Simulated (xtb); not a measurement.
# One shape, several levels: triplet C3H5BF−

Aim: a comparison of 3 runs (GFN2-xTB, GFN0-xTB, GFN1-xTB) of triplet C3H5BF−. 

Program for the calculation: xtb 6.7.1.

1 further run of the same task is left out (set aside as unsound or not needed).

**1. The structure to begin with**

The species is C3H5BF− (10 atoms), meant as a triplet with charge -1. SMILES of the parent species: `FC1[BH2-]C=C1`. The shape is that of a GFN2-xTB optimisation. That shape belongs to the parent species and isn't relaxed for this state.

Bond lengths: F1–C2 1.431 Å, C2–B3 1.674 Å, B3–C4 1.621 Å, C2–C5 1.490 Å, C4–C5 1.327 Å, C2–H6 1.104 Å, B3–H7 1.206 Å, B3–H8 1.216 Å, C4–H9 1.095 Å, C5–H10 1.096 Å. Some angles: F1–C2–B3 121.8°, F1–C2–C5 113.8°, B3–C2–C5 85.7°, C2–B3–C4 81.4°, B3–C4–C5 93.5°, C2–C5–C4 99.2°, F1–C2–H6 102.8°, B3–C2–H6 119.2°, C5–C2–H6 113.3°, C2–B3–H7 114.5°.

**2. Energy and gradient at GFN2-xTB (run 1)**

File xcontrol:

```
$chrg -1
$spin 2
$end
```

File start.xyz:

```xyz
10
C3H5BF
F     -0.85806000    -0.27367000    -1.98374000
C     -0.76839000     0.02085000    -0.58577000
B      0.03884000    -0.98824000     0.47825000
C      0.94486000     0.34260000     0.67004000
C      0.27751000     1.02787000    -0.25037000
H     -1.79176000     0.35478000    -0.33902000
H      0.59928000    -1.91940000    -0.04392000
H     -0.62058000    -1.32904000     1.44124000
H      1.78234000     0.72305000     1.26489000
H      0.39595000     2.04121000    -0.65160000
```

On the command line:

```bash
$ xtb --grad --input xcontrol -- start.xyz | tee out.txt
```

The program printed:

```text
* xtb version 6.7.1
[...]
          :  # basis functions                  25          :
[...]
          :  # electrons                        28          :
[...]
          :  Hamiltonian                  GFN2-xTB          :
[...]
          :  net charge                         -1          :
          :  unpaired electrons                  2          :
[...]
   *** convergence criteria satisfied after 15 iterations ***
[...]
         ::                     SUMMARY                     ::
         :::::::::::::::::::::::::::::::::::::::::::::::::::::
         :: total energy             -14.901055827540 Eh    ::
         :: gradient norm              0.241907703825 Eh/a0 ::
         :: HOMO-LUMO gap              5.057283382638 eV    ::
         ::.................................................::
         :: SCC energy               -15.052393995745 Eh    ::
         :: -> isotropic ES            0.157060126223 Eh    ::
         :: -> anisotropic ES          0.011538200601 Eh    ::
         :: -> anisotropic XC          0.002088830307 Eh    ::
         :: -> dispersion             -0.006591460450 Eh    ::
         :: repulsion energy           0.151338168204 Eh    ::
         :: add. restraining           0.000000000000 Eh    ::
         :: total charge              -1.000000000000 e     ::
         :::::::::::::::::::::::::::::::::::::::::::::::::::::
[...]
        15        1.0000            0.0278373               0.7575 (HOMO)
        16                          0.2136890               5.8148 (LUMO)
[...]
          | TOTAL ENERGY              -14.901055827540 Eh   |
          | GRADIENT NORM               0.241907703825 Eh/α |
          | HOMO-LUMO GAP               5.057283382638 eV   |
           -------------------------------------------------
[...]
```

Standard error:

```text
normal termination of xtb
```

Wall time 0.029 s (1 thread of Intel Xeon Platinum 8488C (Sapphire Rapids), shared host).

**3. Energy and forces at GFN0-xTB (run 2)**

File mol.xyz:

```xyz
10

F     -0.858060    -0.273670    -1.983740
C     -0.768390     0.020850    -0.585770
B      0.038840    -0.988240     0.478250
C      0.944860     0.342600     0.670040
C      0.277510     1.027870    -0.250370
H     -1.791760     0.354780    -0.339020
H      0.599280    -1.919400    -0.043920
H     -0.620580    -1.329040     1.441240
H      1.782340     0.723050     1.264890
H      0.395950     2.041210    -0.651600
```

On the command line:

```bash
$ xtb mol.xyz --grad --gfn 0 --chrg -1 --uhf 2 > xtb.out
```

The program printed:

```text
* xtb version 6.7.1
[...]
          :  # basis functions                  30          :
[...]
          :  # electrons                        28          :
[...]
 Zeroth order Hamiltonian       ...        0 min,  0.000 sec ( 11.592%)
[...]
         ::                     SUMMARY                     ::
         :::::::::::::::::::::::::::::::::::::::::::::::::::::
         :: total energy             -15.528810813857 Eh    ::
         :: gradient norm              0.239442006697 Eh/a0 ::
         :: HOMO-LUMO gap              3.640749189703 eV    ::
         ::.................................................::
         :: H0 energy                -14.492770130774 Eh    ::
         :: repulsion energy           0.164492068945 Eh    ::
         :: electrostat energy        -1.159493379046 Eh    ::
         :: -> Gsolv                   0.000000000000 Eh    ::
         ::    -> Gsasa                0.000000000000 Eh    ::
         ::    -> Gshift               0.000000000000 Eh    ::
         :: dispersion energy         -0.002677240426 Eh    ::
         :: short-range corr.         -0.038362132557 Eh    ::
         :: add. restraining           0.000000000000 Eh    ::
         :: total charge              -1.000000000000 e     ::
         :::::::::::::::::::::::::::::::::::::::::::::::::::::
[...]
        15        1.0000           -0.2616360              -7.1195 (HOMO)
        16                         -0.1278409              -3.4787 (LUMO)
[...]
          | TOTAL ENERGY              -15.528810813857 Eh   |
          | GRADIENT NORM               0.239442006697 Eh/α |
          | HOMO-LUMO GAP               3.640749189703 eV   |
           -------------------------------------------------
[...]
```

Standard error:

```text
normal termination of xtb
```

Wall time 0.029 s (1 thread of Intel Xeon Platinum 8488C (Sapphire Rapids), shared host).

**4. Energy and gradient at GFN1-xTB (run 3)**

File .CHRG:

```
-1
```

File .UHF:

```
2
```

File input.xyz:

```xyz
10
start
F     -0.858060    -0.273670    -1.983740
C     -0.768390     0.020850    -0.585770
B      0.038840    -0.988240     0.478250
C      0.944860     0.342600     0.670040
C      0.277510     1.027870    -0.250370
H     -1.791760     0.354780    -0.339020
H      0.599280    -1.919400    -0.043920
H     -0.620580    -1.329040     1.441240
H      1.782340     0.723050     1.264890
H      0.395950     2.041210    -0.651600
```

On the command line:

```bash
$ xtb --grad --gfn 1 --json -P 1 -- input.xyz | tee run.log
```

The program printed:

```text
* xtb version 6.7.1
[...]
          :  # basis functions                  30          :
[...]
          :  # electrons                        28          :
[...]
          :  Hamiltonian                  GFN1-xTB          :
[...]
          :  net charge                         -1          :
          :  unpaired electrons                  2          :
[...]
   *** convergence criteria satisfied after 13 iterations ***
[...]
         ::                     SUMMARY                     ::
         :::::::::::::::::::::::::::::::::::::::::::::::::::::
         :: total energy             -15.565733214932 Eh    ::
         :: gradient norm              0.287001936648 Eh/a0 ::
         :: HOMO-LUMO gap              3.116731350969 eV    ::
         ::.................................................::
         :: SCC energy               -15.717347361775 Eh    ::
         :: -> electrostatic           0.130729342103 Eh    ::
         :: repulsion energy           0.154395130541 Eh    ::
         :: dispersion energy         -0.002780983698 Eh    ::
         :: halogen bond corr.         0.000000000000 Eh    ::
         :: add. restraining           0.000000000000 Eh    ::
         :: total charge              -1.000000000000 e     ::
         :::::::::::::::::::::::::::::::::::::::::::::::::::::
[...]
        15        1.0000           -0.0120791              -0.3287 (HOMO)
        16                          0.1024586               2.7880 (LUMO)
[...]
          | TOTAL ENERGY              -15.565733214932 Eh   |
          | GRADIENT NORM               0.287001936648 Eh/α |
          | HOMO-LUMO GAP               3.116731350969 eV   |
           -------------------------------------------------
[...]
```

Standard error:

```text
normal termination of xtb
```

Run time: 0.029 s. Hardware: 1 thread of Intel Xeon Platinum 8488C (Sapphire Rapids), shared host.

**5. All runs side by side**

```csv
run,level,energy (Eh),HOMO energy (eV),LUMO energy (eV),dispersion energy (kJ/mol),wall time
1,GFN2-xTB,-14.901056,0.76,5.81,-17.31,0.029 s
2,GFN0-xTB,-15.528811,-7.12,-3.48,-7.03,0.029 s
3,GFN1-xTB,-15.565733,-0.33,2.79,-7.30,0.029 s
```

**6. Summary of results**

| quantity | value |
| --- | --- |
| run 3: total energy | -15.56573 Eh |
| run 3: HOMO energy (partly filled) | -0.33 eV |
| run 3: LUMO energy | 2.79 eV |
| run 3: dispersion energy | -7.30 kJ/mol |
| run 3: largest force on an atom | 10.435 eV/Å |

What this shows: Force-field and semi-empirical energies have zeros of their own, so their totals don't compare. All runs together took 0.087 s, the longest 0.029 s.
